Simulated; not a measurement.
**LuSb: further runs on the relaxed cell**

Method: DFT PBE, scalar-relativistic, plane waves, PAW.

**1. The structure to begin with**

Symmetry: Fm-3m, No. 225, cubic system. The conventional cell has a = 6.093 Å, b = 6.093 Å, c = 6.093 Å, α = 90.00°, β = 90.00°, γ = 90.00°. Around Lu (site symmetry m-3m) lie 6 Sb at 3.05 Å. Sb (site symmetry m-3m) is surrounded by 6 Lu at 3.05 Å.

Coordinates:

```cif
data_structure
_symmetry_space_group_name_H-M 'P 1'
_symmetry_Int_Tables_number 1
_cell_length_a 4.3084
_cell_length_b 4.3084
_cell_length_c 4.3084
_cell_angle_alpha 60.000
_cell_angle_beta 60.000
_cell_angle_gamma 60.000
_cell_volume 56.55
loop_
_atom_site_label
_atom_site_type_symbol
_atom_site_fract_x
_atom_site_fract_y
_atom_site_fract_z
_atom_site_occupancy
Lu1 Lu 0.00000 0.00000 0.00000 1
Sb1 Sb 0.50000 0.50000 0.50000 1
```

It goes back to a database entry, which need not be the stable form.

This cell was relaxed beforehand with the same method: volume 28.27 Å³/atom, gap on the mesh none (metal).

**2. Back to the database's cell**

input.yaml

```yaml
crystal:
  lattice:
    - [0.0, 3.0393308489, 3.0393308489]
    - [3.0393308489, 0.0, 3.0393308489]
    - [3.0393308489, 3.0393308489, 0.0]
  atoms:
    - { symbol: Lu, position: [0.0, 0.0, 0.0] }
    - { symbol: Sb, position: [0.5, 0.5, 0.5] }
basis:
  ecutwfc: 420
kpoints:
  mp_grid: { grid: [12, 12, 12] }
hamiltonian:
  xc: pbe
scf:
  occupations: { method: gaussian, width: 0.1 }
output:
  forces: true
  stress: true
  eigenvalues: true
  populations: true
  write_density: true
  write_potential: true
  elf: true
  volumetric_format: npy
```

Command:

```sh
$ dft run input.yaml --threads 1 --pin off --max-ram 2560MiB --backend cpu --events-out ev --progress --plain --runs-dir out
```

What time and memory should one allow on 1 thread of an Arm CPU, shared host?

About 7.9 s, with a peak of 0.39 GiB.
